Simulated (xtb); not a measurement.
# C3H4FN (SMILES N=C/C=C/F): GFN1-xTB

What is the electronic atomisation energy of C3H4FN at GFN1-xTB? 

The calculation is run with xtb 6.7.1.

12 further runs of the same task are left out: 12 set aside as unsound or not needed.

## (1) The molecule

C3H4FN: 9 atoms, total charge 0, spin state singlet. SMILES: `N=C/C=C/F`. The coordinates come from a GFN2-xTB relaxation. This is one conformer, not always the lowest.

Bond lengths: N1–C2 1.258 Å, C2–C3 1.463 Å, C3–C4 1.328 Å, C4–F5 1.335 Å, N1–H6 1.018 Å, C2–H7 1.087 Å, C3–H8 1.080 Å, C4–H9 1.082 Å. Angles: N1–C2–C3 129.5°, C2–C3–C4 123.8°, C3–C4–F5 121.9°, N1–C2–H7 115.6°, C3–C2–H7 114.8°, C2–N1–H6 115.7°, C2–C3–H8 117.1°, C4–C3–H8 119.1°, C3–C4–H9 126.6°, F5–C4–H9 111.5°.

## (2) Energy and forces at GFN1-xTB

The input, .CHRG:

```
0
```

The input, .UHF:

```
0
```

The input, coord:

```
$coord
      1.572384416517      2.403618246957     -2.099145573757  n
      1.888252138249      0.225141970488     -1.199654835696  c
      0.256341348805     -1.236674570478      0.486037559254  c
     -1.964899429863     -0.427815097354      1.326228691524  c
     -3.396839400799     -1.824133730840      2.863823250087  f
     -0.054802057614      3.292696594070     -1.584535355499  h
      3.627234809913     -0.718511667105     -1.748809247512  h
      0.924170561248     -3.077948117268      1.061062321716  h
     -2.851823489195      1.363626371530      0.894993189884  h
$end
```

Launch:

```console
$ xtb coord --gfn1 --grad -P 1 | tee run.log
```

The log of the run:

```text
* xtb version 6.7.1
[...]
[WARNING] Please study the warnings concerning your input carefully
-1- prog_main_parseArguments: The use of '--gfn1' is discouraged, please use '--gfn 1' next time
########################################################################
[...]
          :  # basis functions                  28          :
[...]
          :  # electrons                        28          :
[...]
          :  Hamiltonian                  GFN1-xTB          :
[...]
          :  net charge                          0          :
          :  unpaired electrons                  0          :
[...]
   *** convergence criteria satisfied after 10 iterations ***
[...]
         ::                     SUMMARY                     ::
         :::::::::::::::::::::::::::::::::::::::::::::::::::::
         :: total energy             -16.774932079514 Eh    ::
         :: gradient norm              0.019207436233 Eh/a0 ::
         :: HOMO-LUMO gap              3.404574650393 eV    ::
         ::.................................................::
         :: SCC energy               -16.962733190992 Eh    ::
         :: -> electrostatic           0.032613045227 Eh    ::
         :: repulsion energy           0.190310138093 Eh    ::
         :: dispersion energy         -0.002509026614 Eh    ::
         :: halogen bond corr.         0.000000000000 Eh    ::
         :: add. restraining           0.000000000000 Eh    ::
         :: total charge               0.000000000000 e     ::
         :::::::::::::::::::::::::::::::::::::::::::::::::::::
[...]
        14        2.0000           -0.4356950             -11.8559 (HOMO)
        15                         -0.3105792              -8.4513 (LUMO)
[...]
     #   Z sym  total        # sym  WBO       # sym  WBO       # sym  WBO
 ---------------------------------------------------------------------------
     1   7 n    3.025 --     2 c    1.886     6 h    0.955     4 c    0.106
     2   6 c    3.969 --     1 n    1.886     3 c    1.083     7 h    0.970
     3   6 c    3.988 --     4 c    1.812     2 c    1.083     8 h    0.968
     4   6 c    3.867 --     3 c    1.812     5 f    0.968     9 h    0.964
                             1 n    0.106
     5   9 f    1.114 --     4 c    0.968
     6   1 h    0.977 --     1 n    0.955
     7   1 h    1.017 --     2 c    0.970
     8   1 h    1.000 --     3 c    0.968
     9   1 h    1.010 --     4 c    0.964
 ---------------------------------------------------------------------------
[...]
          | TOTAL ENERGY              -16.774932079514 Eh   |
          | GRADIENT NORM               0.019207436233 Eh/α |
          | HOMO-LUMO GAP               3.404574650393 eV   |
           -------------------------------------------------
[...]
```

Standard error:

```text
normal termination of xtb
```

Wall time 0.03 s (1 thread of Intel Xeon Platinum 8375C at 2.90GHz (Ice Lake), shared host).

## (3) The C atom: the energy at GFN1-xTB

The input, xcontrol:

```
$chrg 0
$spin 2
$end
```

The input, input.xyz:

```xyz
1

C      0.000000     0.000000     0.000000
```

Run the same way, it converges to -1.73932 Eh (log not shown).

## (4) The F atom: the energy at GFN1-xTB

The input, mol.xyz:

```xyz
1

F      0.00000000     0.00000000     0.00000000
```

Run the same way, it converges to -4.99694 Eh (log not shown).

## (5) The H atom: a single-point energy at GFN1-xTB

The input, struc.xyz:

```xyz
1

H      0.00000     0.00000     0.00000
```

Run the same way, it converges to -0.40143 Eh (log not shown).

## (6) The N atom: a single-point energy at GFN1-xTB

.CHRG is that of step 2.

The input, .UHF:

```
3
```

The input, coord:

```
$coord angs
     0.0000000     0.0000000     0.0000000  N
$end
```

Run the same way, it converges to -2.89526 Eh (log not shown).

## (7) What came out

At GFN1-xTB:

```
                           quantity         value
             molecule: total energy  -16.77493 Eh
            molecule: dipole moment        1.10 D
              molecule: HOMO energy     -11.86 eV
              molecule: LUMO energy      -8.45 eV
            molecule: HOMO–LUMO gap       3.40 eV
        molecule: dispersion energy  -6.59 kJ/mol
 molecule: largest force on an atom    0.585 eV/Å
               C atom: total energy   -1.73932 Eh
              C atom: dipole moment        0.00 D
C atom: HOMO energy (partly filled)     -10.05 eV
                C atom: LUMO energy     -10.05 eV
               F atom: total energy   -4.99694 Eh
              F atom: dipole moment        0.00 D
F atom: HOMO energy (partly filled)     -17.27 eV
               H atom: total energy   -0.40143 Eh
              H atom: dipole moment        0.00 D
H atom: HOMO energy (partly filled)     -10.92 eV
               N atom: total energy   -2.89526 Eh
              N atom: dipole moment        0.00 D
N atom: HOMO energy (partly filled)     -12.89 eV
      electronic atomisation energy     56.029 eV
```

**Reading.** The method runs without spin polarisation, so open shells lack the exchange term that lowers high spin: such energies come out too high. The largest force (molecule) is 0.59 eV/Å: the shape isn't a stationary point for this species at this level. Taking the molecule apart into free atoms costs 56.03 eV (5406 kJ/mol), before zero-point energy and without spin-orbit coupling. Tight-binding and semi-empirical models aren't fitted to free atoms, so this value can be far from the true one.
